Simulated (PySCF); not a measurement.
**GaCl (SMILES [Cl][Ga]): levels of theory compared**

Wanted: a comparison of 4 runs (HF/cc-pVDZ, HF/cc-pVTZ, HF/cc-pVQZ, HF/cc-pV5Z) of GaCl. The job is set up through a Python script.

The calculation is run with PySCF 2.14.0.

### Step 1. The system as given

GaCl: 2 atoms, total charge 0, spin state singlet. SMILES: `[Cl][Ga]`. The shape is that of a PBE0-D4/def2-TZVP optimisation.

Bond lengths: Cl1–Ga2 2.216 Å.

### Step 2. The energy at HF/cc-pVDZ (run 1)

File start.xyz:

```xyz
2

Cl     0.000000     0.000000    -0.023560
Ga     0.000000     0.000000     2.192160
```

File calc.py:

```python
from pyscf import gto

mol = gto.M(
    atom='start.xyz',
    spin=0,
    basis='cc-pvdz',
    max_memory=1860,
    verbose=3,
    charge=0,
)

hf = mol.RHF()
hf.conv_tol = 1e-10
hf.kernel()
if not hf.converged:
    hf = hf.newton().run(hf.mo_coeff, hf.mo_occ)

etot = hf.e_tot
print(f'total energy: {etot:.8f} hartree')
```

Run with:

```bash
$ OMP_NUM_THREADS=1 python calc.py
```

Output:

```text
converged SCF energy = -2382.79315758423
total energy: -2382.79315758 hartree
```

Run time: 1.2 s. Hardware: 1 thread of Arm Neoverse V1, shared host; peak memory 0.12 GiB.

### Step 3. A single-point energy at HF/cc-pVTZ (run 2)

File input.py:

```python
from pyscf import gto, scf

mol = gto.M(
    atom='Cl -0.000000 0.000000 -0.023560; Ga 0.000000 -0.000000 2.192160',
    verbose=3,
    max_memory=1860,
    basis='cc-pvtz',
)

hf = scf.RHF(mol)
hf.conv_tol = 1e-10
hf.kernel()
if not hf.converged:
    hf = hf.newton().run(hf.mo_coeff, hf.mo_occ)

etot = hf.e_tot
print('E = %.10f Eh' % etot)
```

Run with:

```bash
$ OMP_NUM_THREADS=1 python input.py
```

Output:

```text
converged SCF energy = -2382.87993872369
E = -2382.8799387237 Eh
```

It took 1.9 s on 1 thread of Arm Neoverse V1, shared host; peak memory 0.14 GiB.

Run 3 isn't shown in full; the table further down has it.

### Step 4. A single-point energy at HF/cc-pV5Z (run 4)

File job.py:

```python
from pyscf import gto, scf

mol = gto.M(
    atom='''
Cl     0.000000     0.000000    -0.023560
Ga     0.000000     0.000000     2.192160
''',
    max_memory=1860,
    verbose=3,
    basis='cc-pv5z',
)

mf = scf.RHF(mol)
mf.conv_tol = 1e-10
mf.kernel()
if not mf.converged:
    mf = mf.newton().run(mf.mo_coeff, mf.mo_occ)

e_tot = mf.e_tot
print(f'total energy: {e_tot:.8f} hartree')
```

Run with:

```bash
$ OMP_NUM_THREADS=1 python job.py
```

Output:

```text
converged SCF energy = -2382.8870632759
total energy: -2382.88706328 hartree
```

Run time: 33 s. Hardware: 1 thread of Arm Neoverse V1, shared host; peak memory 1.7 GiB.

### Step 5. Overview of the runs

```tsv
run	level	energy (Eh)	dipole moment (D)	HOMO energy (eV)	LUMO energy (eV)	wall time
1	HF/cc-pVDZ	-2382.793158	2.51	-9.56	0.95	1.2 s
2	HF/cc-pVTZ	-2382.879939	2.39	-9.55	0.88	1.9 s
3	HF/cc-pVQZ	-2382.886071	2.41	-9.56	0.69	7.2 s
4	HF/cc-pV5Z	-2382.887063	2.41	-9.57	0.66	33 s
```

Convergence of the total energy of singlet GaCl with the basis set, against the last point:

```tsv
basis set	from the last (mEh)	wall time
cc-pVDZ	+93.906	1.2 s
cc-pVTZ	+7.125	1.9 s
cc-pVQZ	+0.993	7.2 s
cc-pV5Z	+0.000	33 s
```

Convergence of the dipole moment of singlet GaCl with the basis set, against the last point:

```tsv
basis set	from the last (D)	wall time
cc-pVDZ	+0.1028	1.2 s
cc-pVTZ	-0.0198	1.9 s
cc-pVQZ	+0.0010	7.2 s
cc-pV5Z	+0.0000	33 s
```

### Step 6. Results

| quantity | value |
| --- | --- |
| run 4: total energy | -2382.88706 Eh |
| run 4: dipole moment | 2.41 D |
| run 4: HOMO energy | -9.57 eV |
| run 4: LUMO energy | 0.66 eV |
| run 4: HOMO–LUMO gap | 10.23 eV |

In words: For the total energy of singlet GaCl to stay within 10 mEh of the last point, cc-pVTZ is the first point of the series from which all later ones do (1.9 s against 33 s). For the total energy of singlet GaCl to stay within 2 mEh of the last point, cc-pVQZ is the first point of the series from which all later ones do (7.2 s against 33 s). For the dipole moment of singlet GaCl to stay within 0.1 D of the last point, cc-pVTZ is the first point of the series from which all later ones do (1.9 s against 33 s). For the dipole moment of singlet GaCl to stay within 0.02 D of the last point, cc-pVTZ is the first point of the series from which all later ones do (1.9 s against 33 s). The dipole moment (its size) runs from 2.39 D (HF/cc-pVTZ) to 2.51 D (HF/cc-pVDZ). The HOMO–LUMO gap runs from 10.23 eV (HF/cc-pV5Z) to 10.51 eV (HF/cc-pVDZ). All runs together took 43 s, the longest 33 s.
